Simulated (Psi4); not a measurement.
# GaCl (SMILES [Cl][Ga]), step by step

Aim: a structure relaxation (wB97X-D/def2-SVP), then the harmonic vibrations of GaCl. 

The results are computed with Psi4 1.11.

## Step 1: The structure to begin with

The species is GaCl (2 atoms), meant as a singlet with charge 0. As SMILES, `[Cl][Ga]`. The coordinates come from a PBE0-D4/def2-TZVP relaxation. The run starts from this shape.

Bond lengths: Cl1–Ga2 2.216 Å.

## Step 2: A geometry optimisation at wB97X-D/def2-SVP (density fitting) (run 1)

input.in

```
memory 1600 MB

molecule {
  0 1
  Cl
  Ga 1 r2

  r2 = 2.21572
  units angstrom
}

set {
  basis def2-SVP
  geom_maxiter 60
}

e, wfn = optimize("wb97x-d", return_wfn=True)
```

On the command line:

```bash
$ psi4 -n 1 input.in input.out
```

input.out:

```text
[...]
  Running in c2v symmetry.
[...]
  Nuclear repulsion =  125.862649623187949
[...]
  Multiplicity = 1
[...]
  Nalpha       = 24
  Nbeta        = 24
[...]
    Number of basis functions: 50
[...]
   @DF-RKS iter   1: -2383.16713819857296   -2.40796e+00   8.36214e-02 DIIS/ADIIS
[...]
   @DF-RKS iter  12: -2384.78590211039136   -6.82121e-12   4.96581e-09 DIIS
[...]
    Orbital Energies [Eh]
    ---------------------
    Doubly Occupied:
       1A1  -372.788617     2A1  -101.639575     3A1   -46.083780
       1B2   -40.826113     1B1   -40.826113     4A1   -40.824432
       5A1    -9.546948     6A1    -7.296267     2B2    -7.293427
       2B1    -7.293427     7A1    -5.627699     3B1    -3.905609
       3B2    -3.905609     8A1    -3.900338     9A1    -0.950231
       1A2    -0.946140    10A1    -0.946135     4B2    -0.942304
       4B1    -0.942304    11A1    -0.867371    12A1    -0.492772
       5B1    -0.386832     5B2    -0.386832    13A1    -0.337148
[...]
  @DF-RKS Final Energy: -2384.78590211039136
   => Energetics <=
    Nuclear Repulsion Energy =            125.8626496231879486
    One-Electron Energy =               -3570.5292072647921486
    Two-Electron Energy =                1136.7110669197068091
    DFT Exchange-Correlation Energy =     -76.8303679446753875
    Empirical Dispersion Energy =          -0.0000434438184616
    VV10 Nonlocal Energy =                  0.0000000000000000
    Total Energy =                      -2384.7859021103913619
[...]
 Multipole Moments:
 ------------------------------------------------------------------------------------
     Multipole            Electronic (a.u.)      Nuclear  (a.u.)        Total (a.u.)
 ------------------------------------------------------------------------------------
 L = 1.  Multiply by 2.5417464519 to convert [e a0] to [Debye]
 Dipole X            :          0.0000000            0.0000000            0.0000000
 Dipole Y            :          0.0000000            0.0000000            0.0000000
 Dipole Z            :          4.3702460           -3.5344566            0.8357894
 Magnitude           :                                                    0.8357894
[...]
  -Total Gradient:
     Atom            X                  Y                   Z
    ------   -----------------  -----------------  -----------------
       1        0.000000000000     0.000000000000    -0.000205794027
       2       -0.000000000000     0.000000000000    -0.000185330436
[...]
    Final optimized geometry and variables:
    Molecular point group: c2v
    Full point group: C_inf_v
    Geometry (in Angstrom), charge = 0, multiplicity = 1:
    CL
    GA            1          r2
    r2        =    2.2157200000
    Psi4 run time: 0:00:02.63
```

The script printed:

```text
Optimizer: Optimization complete!
```

Run time: 3.6 s. Hardware: 1 thread of Intel Xeon 6975P-C (Granite Rapids), shared host; peak memory 0.29 GiB.

## Step 3: The harmonic vibrations at wB97X-D/def2-SVP (density fitting) (run 2)

clga.inp

```
memory 1600 MB

molecule {
  Cl
  Ga 1 2.21572
}

set globals {
  reference                  rks
  t                          298.15
  rotational_symmetry_number 1
}

result, w = frequency("wb97x-d/def2-SVP", return_wfn=True)
```

On the command line:

```bash
$ psi4 -n 1 clga.inp clga.out
```

clga.out, shortened:

```text
[...]
  Running in c2v symmetry.
[...]
  Nuclear repulsion =  125.862649623187949
[...]
  Multiplicity = 1
[...]
  Nalpha       = 24
  Nbeta        = 24
[...]
    Number of basis functions: 50
[...]
   @DF-RKS iter   1: -2383.16713819857296   -2.40796e+00   8.36214e-02 ADIIS/DIIS
[...]
  Running in cs symmetry.
[...]
   @DF-RKS iter  12: -2384.78590210571565   -5.00222e-12   2.95410e-09 DIIS
[...]
  @DF-RKS Final Energy: -2384.78590210571565
   => Energetics <=
    Nuclear Repulsion Energy =            125.8626457549796669
    One-Electron Energy =               -3570.5292001054340290
    Two-Electron Energy =                1136.7110636372683530
    DFT Exchange-Correlation Energy =     -76.8303679487030280
    Empirical Dispersion Energy =          -0.0000434438264494
    VV10 Nonlocal Energy =                  0.0000000000000000
    Total Energy =                      -2384.7859021057156497
[...]
 Multipole Moments:
 ------------------------------------------------------------------------------------
     Multipole            Electronic (a.u.)      Nuclear  (a.u.)        Total (a.u.)
 ------------------------------------------------------------------------------------
 L = 1.  Multiply by 2.5417464519 to convert [e a0] to [Debye]
 Dipole X            :          0.0000000            0.0000000            0.0000000
 Dipole Y            :          0.0010835           -0.0008763            0.0002072
 Dipole Z            :          4.3702462           -3.5344566            0.8357895
 Magnitude           :                                                    0.8357896
[...]
  -Total Gradient:
     Atom            X                  Y                   Z
    ------   -----------------  -----------------  -----------------
       1        0.000000000000    -0.000000051026    -0.000205811553
       2        0.000000000000    -0.000000045944    -0.000185314626
[...]
  ==> Harmonic Vibrational Analysis <==
[...]
  Freq [cm^-1]                 382.4740
[...]
  IR activ [km/mol]            89.3809
[...]
  Total E_0, Enthalpy at 0 [K]                                                        -2384.78503077 [Eh]
[...]
  Total H, Enthalpy at  298.15 [K]                                                    -2384.78139932 [Eh]
[...]
  Total G, Gibbs energy at  298.15 [K]                                                -2384.80859792 [Eh]
[...]
```

On the terminal:

```text
Warning: used thermodynamics relations inappropriate for low-frequency modes: ['382.4740']
```

Wall time 11 s (1 thread of Intel Xeon 6975P-C (Granite Rapids), shared host); peak memory 0.34 GiB.

## Step 4: Outcome

| quantity | value |
| --- | --- |
| run 1, wB97X-D/def2-SVP: total energy at the end | -2384.78590 Eh |
| run 1, wB97X-D/def2-SVP: dipole moment | 2.12 D |
| run 1, wB97X-D/def2-SVP: HOMO energy | -9.17 eV |
| run 1, wB97X-D/def2-SVP: LUMO energy | 0.04 eV |
| run 1, wB97X-D/def2-SVP: HOMO–LUMO gap | 9.22 eV |
| run 1, wB97X-D/def2-SVP: bond length | 2.216 Å |
| run 1, wB97X-D/def2-SVP: dispersion energy | -0.11 kJ/mol |
| run 2, wB97X-D/def2-SVP: harmonic wavenumber | 382 cm⁻¹ |
| run 2, wB97X-D/def2-SVP: zero-point energy | 2.3 kJ/mol |
| run 2, wB97X-D/def2-SVP: ideal-gas entropy at 298.15 K (symmetry number 1 as used) | 57.2 cal/(mol K) |

The one mode (run 2, wB97X-D/def2-SVP) is real, so the shape is a minimum at this level.
